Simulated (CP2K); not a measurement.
# GFN1-xTB run of C3H5Al (SMILES C=C=[CH][AlH2])

What is the energy change on altering one bond length of C3H5Al at GFN1-xTB? 

Program for the calculation: CP2K 2026.2.

4 further runs of the same task are left out: 1 that didn't finish, 3 set aside as unsound or not needed.

**1. The molecule**

C3H5Al has 9 atoms, charge 0, and is taken as a singlet. SMILES: `C=C=[CH][AlH2]`. The shape comes from GFN2-xTB, which is rough for such elements, and wasn't checked as a minimum.

Bond lengths: C1–C2 1.299 Å, C2–C3 1.305 Å, C3–Al4 1.974 Å, C1–H5 1.077 Å, C1–H6 1.077 Å, C3–H7 1.089 Å, Al4–H8 1.551 Å, Al4–H9 1.551 Å. Angles: C1–C2–C3 175.5°, C2–C3–Al4 110.5°, C2–C1–H5 121.8°, C2–C1–H6 121.6°, C2–C3–H7 119.3°, Al4–C3–H7 130.1°, C3–Al4–H8 125.5°, C3–Al4–H9 119.0°, H5–C1–H6 116.5°, H8–Al4–H9 115.5°.

**2. A single-point energy at GFN1-xTB**

The input, molecule.xyz:

```xyz
9

C     -0.314800     1.640230    -0.931210
C      0.169110     0.448910    -0.747530
C      0.608020    -0.749310    -0.472740
Al    -0.031140    -1.330720     1.302310
H     -1.260270     1.799610    -1.422060
H      0.229090     2.522100    -0.635940
H      1.240250    -1.264280    -1.194220
H      0.328570    -2.671600     1.993140
H     -0.968830    -0.394930     2.108250
```

The input, qs.inp:

```
&GLOBAL
  PROJECT_NAME qs
  RUN_TYPE ENERGY
  PRINT_LEVEL MEDIUM
&END

&FORCE_EVAL
  METHOD Quickstep
  &DFT
    &QS
      METHOD XTB
      EPS_DEFAULT 1.0E-10
      &XTB
        GFN_TYPE 1
        CHECK_ATOMIC_CHARGES F
      &END
    &END
    &POISSON
      PERIODIC NONE
      POISSON_SOLVER ANALYTIC
    &END
    &SCF
      SCF_GUESS ATOMIC
      EPS_SCF 1.0E-07
      MAX_SCF 80
      ADDED_MOS 4
      &DIAGONALIZATION
        ALGORITHM STANDARD
      &END
      &MIXING
        METHOD BROYDEN_MIXING
        ALPHA 0.3
        NBUFFER 8
      &END
      &SMEAR ON
        METHOD FERMI_DIRAC
        ELECTRONIC_TEMPERATURE [K] 300
      &END
    &END
    &PRINT
      &MOMENTS
        PERIODIC F
        REFERENCE COM
        MAX_MOMENT 1
      &END
      &MO ON
        ENERGIES T
        OCCUPATION_NUMBERS T
        NDIGITS 6
        &EACH
          QS_SCF 0
        &END
        ADD_LAST NUMERIC
      &END
      &HIRSHFELD OFF
      &END
    &END
  &END
  &SUBSYS
    &CELL
      ABC 10.5 13.2 11.5
      PERIODIC NONE
    &END
    &TOPOLOGY
      COORD_FILE_NAME molecule.xyz
      COORD_FILE_FORMAT XYZ
      &CENTER_COORDINATES
      &END
    &END
  &END
&END
```

Launch:

```sh
$ OMP_NUM_THREADS=1 cp2k.psmp qs.inp > qs.out
```

The program printed:

```text
CP2K| version string:                                       CP2K version 2026.2
[...]
 GLOBAL| Method name                                                        CP2K
[...]
 GLOBAL| Run type                                                         ENERGY
[...]
                             - Atoms:                                          9
[...]
                             - Spherical basis functions:                     31
[...]
 Number of electrons:                                                         20
[...]
     1 NoMix/Diag. 0.30E+00    0.0     0.36224256       -10.2113081420 -1.02E+01
[...]
    42 Broy./Diag. 0.30E+00    0.0     0.00000002       -10.2228153661 -8.65E-09
  *** SCF run converged in    42 steps ***
[...]
  Fermi energy:                                                -0.27123312287128
[...]
 TB_DIPOLE| Moment [Debye]          0.17807094      -0.04028544      -0.30183271
 TB_DIPOLE| Derivative [a.u.]       0.00000000       0.00000000       0.00000000
[...]
 ENERGY| Total FORCE_EVAL ( QS ) energy [hartree]            -10.222815366052489
[...]
```

Wall time 0.61 s (1 thread of Arm Neoverse N1, shared host); peak memory 0.15 GiB.

**3. The distorted shape**

The input, molecule.xyz:

```xyz
9

C     -0.127247     1.453057    -1.092411
C      0.356663     0.261737    -0.908731
C      0.795573    -0.936483    -0.633941
Al     0.156413    -1.517893     1.141109
H     -1.072717     1.612437    -1.583261
H      0.416643     2.334927    -0.797141
H      1.427803    -1.451453    -1.355421
H      0.516123    -2.858773     1.831939
H     -0.968830    -0.394930     2.108250
```

The input, qs.inp:

```
&GLOBAL
  PROJECT_NAME qs
  RUN_TYPE ENERGY
  PRINT_LEVEL MEDIUM
&END GLOBAL
&FORCE_EVAL
  METHOD QUICKSTEP
  &DFT
    &QS
      METHOD XTB
      EPS_DEFAULT 1.0E-10
      &XTB
        GFN_TYPE 1
        CHECK_ATOMIC_CHARGES F
      &END XTB
    &END QS
    &POISSON
      PERIODIC NONE
      POISSON_SOLVER ANALYTIC
    &END POISSON
    &SCF
      SCF_GUESS ATOMIC
      EPS_SCF 1.0E-07
      MAX_SCF 80
      ADDED_MOS 4
      &DIAGONALIZATION
        ALGORITHM STANDARD
      &END DIAGONALIZATION
      &MIXING
        METHOD BROYDEN_MIXING
        ALPHA 0.3
        NBUFFER 8
      &END MIXING
      &SMEAR ON
        METHOD FERMI_DIRAC
        ELECTRONIC_TEMPERATURE [K] 300
      &END SMEAR
    &END SCF
    &PRINT
      &MOMENTS
        PERIODIC F
        REFERENCE COM
        MAX_MOMENT 1
      &END MOMENTS
      &MO ON
        ENERGIES T
        OCCUPATION_NUMBERS T
        NDIGITS 6
        &EACH
          QS_SCF 0
        &END EACH
        ADD_LAST NUMERIC
      &END MO
      &HIRSHFELD OFF
      &END HIRSHFELD
    &END PRINT
  &END DFT
  &SUBSYS
    &CELL
      ABC 10.5 13.2 11.7
      PERIODIC NONE
    &END CELL
    &TOPOLOGY
      COORD_FILE_NAME molecule.xyz
      COORD_FILE_FORMAT XYZ
      &CENTER_COORDINATES
      &END CENTER_COORDINATES
    &END TOPOLOGY
  &END SUBSYS
&END FORCE_EVAL
```

Launch:

```sh
$ OMP_NUM_THREADS=1 cp2k.psmp -i qs.inp -o qs.out
```

The program printed:

```text
CP2K| version string:                                       CP2K version 2026.2
[...]
 GLOBAL| Method name                                                        CP2K
[...]
 GLOBAL| Run type                                                         ENERGY
[...]
                             - Atoms:                                          9
[...]
                             - Spherical basis functions:                     31
[...]
 Number of electrons:                                                         20
[...]
     1 NoMix/Diag. 0.30E+00    0.0     0.40203122       -10.1962448674 -1.02E+01
[...]
    55 Broy./Diag. 0.30E+00    0.0     0.00000006       -10.2101223631 -1.12E-08
  *** SCF run converged in    55 steps ***
[...]
  Fermi energy:                                                -0.28446907134299
[...]
 TB_DIPOLE| Moment [Debye]          0.50984079      -0.21609962      -0.73020491
 TB_DIPOLE| Derivative [a.u.]       0.00000000       0.00000000       0.00000000
[...]
 ENERGY| Total FORCE_EVAL ( QS ) energy [hartree]            -10.210122363051322
[...]
```

Run time: 0.62 s. Hardware: 1 thread of Arm Neoverse N1, shared host; peak memory 0.15 GiB.

**4. Outcome**

At GFN1-xTB:

| quantity | value |
| --- | --- |
| first shape: total energy | -10.22282 Eh |
| first shape: dipole moment (from atomic charges alone) | 0.35 D |
| first shape: HOMO energy | -11.08 eV |
| first shape: LUMO energy | -6.48 eV |
| first shape: HOMO–LUMO gap | 4.59 eV |
| first shape: dispersion energy | -6.63 kJ/mol |
| distorted shape: total energy | -10.21012 Eh |
| distorted shape: dipole moment (from atomic charges alone) | 0.92 D |
| distorted shape: HOMO energy | -11.19 eV |
| distorted shape: LUMO energy | -6.84 eV |
| distorted shape: HOMO–LUMO gap | 4.34 eV |
| distorted shape: dispersion energy | -6.69 kJ/mol |
| energy change with the Al4–H9 bond stretched from 1.551 to 1.861 Å | 0.345 eV |

With the Al4–H9 bond stretched from 1.551 to 1.861 Å the energy rises by 0.35 eV (8.0 kcal/mol). The first shape isn't relaxed at this level, so the change isn't measured from a minimum. The dipole (first shape) comes from point charges on the atoms alone, without atomic dipoles, so it is partial. The dipole (distorted shape) comes from point charges on the atoms alone, without atomic dipoles, so it is partial.
